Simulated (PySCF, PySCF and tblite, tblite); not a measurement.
# C4H13ClS3Si3: conformers and averaged spectra, part 4 of 4

PySCF and tblite. Atoms count from 0. Earlier steps stand in the parts before.

### Step 14. Shieldings, conformer 4: BLYP/cc-pVDZ

Job settings and geometry (Å):

```
{"job": {"xc": "BLYP", "basis": "cc-pVDZ", "kind": "nmr", "pop": false}, "charge": 0, "multiplicity": 1}
C     -2.299800    -1.864491     2.093061
Si    -1.455663    -0.714130     0.853053
C     -2.098488    -0.891198    -0.927105
S     -1.896913     1.296626     1.595707
Si    -0.706418     2.668732     0.469635
Cl    -1.302347     2.722306    -1.464992
S      1.398942     2.328688     0.610528
Si     1.783127     0.300685    -0.116432
C      1.418890     0.210812    -1.979988
C      3.592085    -0.018735     0.329322
S      0.656163    -1.196032     0.977692
H     -1.886093    -1.737547     3.088741
H     -3.364010    -1.659278     2.144970
H     -2.163777    -2.901350     1.804938
H     -3.183790    -0.928054    -0.928499
H     -1.732269    -1.808085    -1.378792
H     -1.801031    -0.061186    -1.561337
H     -0.914968     3.945749     1.106546
H      1.424293    -0.819182    -2.323342
H      0.458144     0.646619    -2.238215
H      2.180029     0.751839    -2.534220
H      3.743693     0.026164     1.403380
H      3.900800    -1.001455    -0.010523
H      4.237668     0.722266    -0.130483
```

What it wrote:

```text
coarse grid: 23776 points
cycle   1  E = -2683.3194320082  dE =  9.870e-01  |g| = 9.592e-01  |ddm| = 9.478e+00
cycle   2  E = -2682.9826476033  dE =  3.368e-01  |g| = 1.422e+00  |ddm| = 4.971e+00
cycle   3  E = -2683.5660083193  dE = -5.834e-01  |g| = 1.780e-01  |ddm| = 3.000e+00
cycle   4  E = -2683.5761649573  dE = -1.016e-02  |g| = 4.713e-02  |ddm| = 4.869e-01
cycle   5  E = -2683.5767236491  dE = -5.587e-04  |g| = 2.261e-02  |ddm| = 1.390e-01
cycle   6  E = -2683.5768788033  dE = -1.552e-04  |g| = 3.159e-03  |ddm| = 5.641e-02
cycle   7  E = -2683.5768824202  dE = -3.617e-06  |g| = 1.068e-03  |ddm| = 9.927e-03
final grid: 197432 points
cycle   8  E = -2683.6201884973  dE = -2.381e-05  |g| = 1.237e-02  |ddm| = 8.528e-02
cycle   9  E = -2683.6201213452  dE =  6.715e-05  |g| = 1.968e-02  |ddm| = 6.147e-02
cycle  10  E = -2683.6202293949  dE = -1.080e-04  |g| = 1.446e-03  |ddm| = 3.866e-02
cycle  11  E = -2683.6202301126  dE = -7.176e-07  |g| = 3.837e-04  |ddm| = 3.943e-03
cycle  12  E = -2683.6202301585  dE = -4.599e-08  |g| = 7.779e-05  |ddm| = 9.878e-04
cycle  13  E = -2683.6202301602  dE = -1.695e-09  |g| = 2.303e-05  |ddm| = 2.195e-04
cycle  14  E = -2683.6202301604  dE = -1.573e-10  |g| = 5.937e-06  |ddm| = 6.070e-05
converged SCF energy = -2683.6202301604

GIAO shielding tensors (ppm)
atom      isotropic    diamagn.    paramagn.     s11        s22        s33       span
  0 C      184.075     243.921     -59.846    173.857    179.248    199.119     25.262
  1 Si     366.081     888.697    -522.616    354.203    361.812    382.227     28.024
  2 C      178.782     246.999     -68.217    166.419    176.283    193.643     27.224
  3 S      637.460    1062.480    -425.021    521.982    630.786    759.612    237.630
  4 Si     391.185     884.581    -493.396    343.044    410.014    420.496     77.452
  5 Cl     824.984    1151.692    -326.708    696.750    845.608    932.593    235.843
  6 S      637.465    1062.509    -425.043    522.025    630.764    759.607    237.583
  7 Si     366.131     888.722    -522.591    354.233    361.881    382.278     28.045
  8 C      178.805     247.022     -68.217    166.426    176.326    193.664     27.237
  9 C      184.070     243.945     -59.875    173.857    179.244    199.107     25.250
 10 S      661.182    1066.266    -405.085    627.620    645.320    710.606     82.986
 11 H       30.987      30.003       0.983     27.021     29.349     36.590      9.569
 12 H       31.298      28.266       3.033     27.045     28.857     37.993     10.947
 13 H       31.293      29.798       1.496     27.204     28.830     37.846     10.642
 14 H       31.088      30.323       0.765     27.492     28.235     37.536     10.044
 15 H       31.231      33.311      -2.081     27.633     29.029     37.030      9.397
 16 H       30.169      35.799      -5.630     25.967     29.523     35.016      9.049
 17 H       25.660      28.786      -3.127     22.007     22.034     32.938     10.931
 18 H       31.232      33.327      -2.095     27.634     29.031     37.031      9.397
 19 H       30.168      35.805      -5.637     25.965     29.524     35.015      9.050
 20 H       31.088      30.364       0.724     27.489     28.236     37.539     10.050
 21 H       30.988      30.022       0.966     27.022     29.352     36.589      9.567
 22 H       31.294      29.823       1.471     27.206     28.830     37.847     10.641
 23 H       31.300      28.312       2.987     27.047     28.858     37.993     10.946
```

Run time: 98 s. Hardware: 1 thread of Arm Neoverse V2, shared host; peak memory 1.2 GiB.

This run: HOMO -5.66 eV, LUMO -0.57 eV; dipole 2.23 D.

### Step 15. The ensemble: properties at BLYP/cc-pVDZ

Job settings and geometry (Å):

```
{"job": {"study": "conf", "smiles": "C[Si]1(C)S[SiH](Cl)S[Si](C)(C)S1", "search": {"seed": 4198, "n_embed": 60, "ff_keep": 14, "window": 2.5, "nmax": 6, "temps": [150, 298.15, 350, 500, 800], "t_ref": 298.15, "order": 0.002, "w0": 100.0}, "level": {"nmr": {"xc": "BLYP", "basis": "cc-pVDZ"}, "change": "BLYP/cc-pVDZ", "top": 4}, "kind": "conf"}, "charge": 0, "multiplicity": 1}
C     -2.703972     1.881497    -1.122814
Si    -1.649882     0.593852    -0.228899
C     -2.490361    -0.249587     1.249407
S     -1.127461    -0.886900    -1.750036
Si    -0.207112    -2.490453    -0.660418
Cl    -1.582303    -3.749720     0.076959
S      0.993061    -1.830087     0.984438
Si     1.741503     0.150416     0.406569
C      2.960875     0.618164     1.772061
C      2.484337     0.055537    -1.338052
S      0.145440     1.617100     0.454226
H     -2.218393     2.225128    -2.030561
H     -3.668925     1.467840    -1.395244
H     -2.867800     2.741465    -0.482958
H     -2.844226     0.492041     1.959308
H     -1.802026    -0.906667     1.776188
H     -3.340915    -0.845390     0.930445
H      0.628735    -3.131539    -1.654060
H      2.500756     0.544042     2.752320
H      3.824248    -0.038259     1.757426
H      3.303123     1.638348     1.637923
H      3.249781    -0.712497    -1.398381
H      1.722620    -0.169318    -2.080669
H      2.937165     1.004752    -1.607623
```

What it wrote:

```text
conformer  sym    E(xTB)   E(DFT)   G(298.15 K)  weight  dipole/D
    1     C1      0.000    0.000    0.000   0.4855    1.430
    2     C1      0.788    0.240    0.152   0.3753    2.355
    3     C1      1.168    1.950    1.634   0.0308    2.739
    4     Cs      1.171    0.468    0.888   0.1084    2.230

mean shielding (ppm) by class
class atoms           150 K   298.15 K      350 K      500 K      800 K
  0 C  0,9          182.449    182.431    182.453    182.526    182.639
  1 Si 1,7          362.788    363.134    363.179    363.239    363.257
  2 C  2,8           182.62    182.433    182.385    182.277    182.155
  3 S  3,6          633.036    632.915    632.935    633.021    633.169
  4 Si 4            390.202    390.247    390.179    389.945    389.567
  5 Cl 5            845.936    845.022    845.411    846.932    849.549
  6 S  10           663.239    663.714    663.855    664.206    664.668
  7 H  11,12,13       31.07     31.075     31.077     31.083      31.09
  8 H  14,15,16      31.017     31.013     31.012     31.011     31.011
  9 H  17            25.331     25.366     25.368     25.365     25.353
```

Wall time 6.3 min (1 thread of Arm Neoverse V2, shared host). This counts the runs that the step sums up.

Against the first level, at 298 K (shieldings, ppm; largest changes first):

| atoms | PBE0/pcSseg-1 | BLYP/cc-pVDZ | change |
| --- | --- | --- | --- |
| Si4 | 337.2 | 390.2 | +53.0 |
| Si1, Si7 | 312.9 | 363.1 | +50.3 |
| S10 | 658 | 664 | +6 |
| C0, C9 | 177.8 | 182.4 | +4.6 |
| C2, C8 | 177.9 | 182.4 | +4.5 |
| S3, S6 | 632 | 633 | +1 |
| H17 | 25.53 | 25.37 | -0.16 |
| Cl5 | 845 | 845 | +0 |
| H11, H12, H13 and 3 more | 31.03 | 31.07 | +0.04 |
| H14, H15, H16 and 3 more | 30.98 | 31.01 | +0.04 |

Weights: from PBE0/pcSseg-1 energies 1: 59 %, 2: 30 %, 3: 5 %, 4: 5 %; from BLYP/cc-pVDZ energies 1: 49 %, 2: 38 %, 3: 3 %, 4: 11 % (with a dispersion term where the level has one and the same thermal terms, so they don't follow from the SCF energies alone). Times: 7 min and 6.3 min.

### Step 16. Summary of results

What follows sums up all 4 parts.

| quantity | value |
| --- | --- |
| conformers | 4; the first in weight is no. 1 (C1), 59 % at 298 K |
| root-mean-square dipole | 2.06 D |
| averaged ¹³C shifts (PBE0/pcSseg-1) | 9.1, 9.0 ppm |
| averaged ¹H shifts (PBE0/pcSseg-1) | 6.19, 0.74, 0.69 ppm |
| averaged ²⁹Si shifts (PBE0/pcSseg-1) | 36.3, 11.9 ppm |

At 298 K conformer 1 holds 59 % of the ensemble (80 % at 150 K, 40 % at 800 K). Among conformers over 5 %, C2, C8 differ by 4.3 ppm, while the average moves by 0.6 ppm from 150 to 800 K. Between PBE0/pcSseg-1 and BLYP/cc-pVDZ, Si4 changes most, by 53.0 ppm of raw shielding; the energies behind both averages, dispersion terms included where typed, rank the same conformer first.
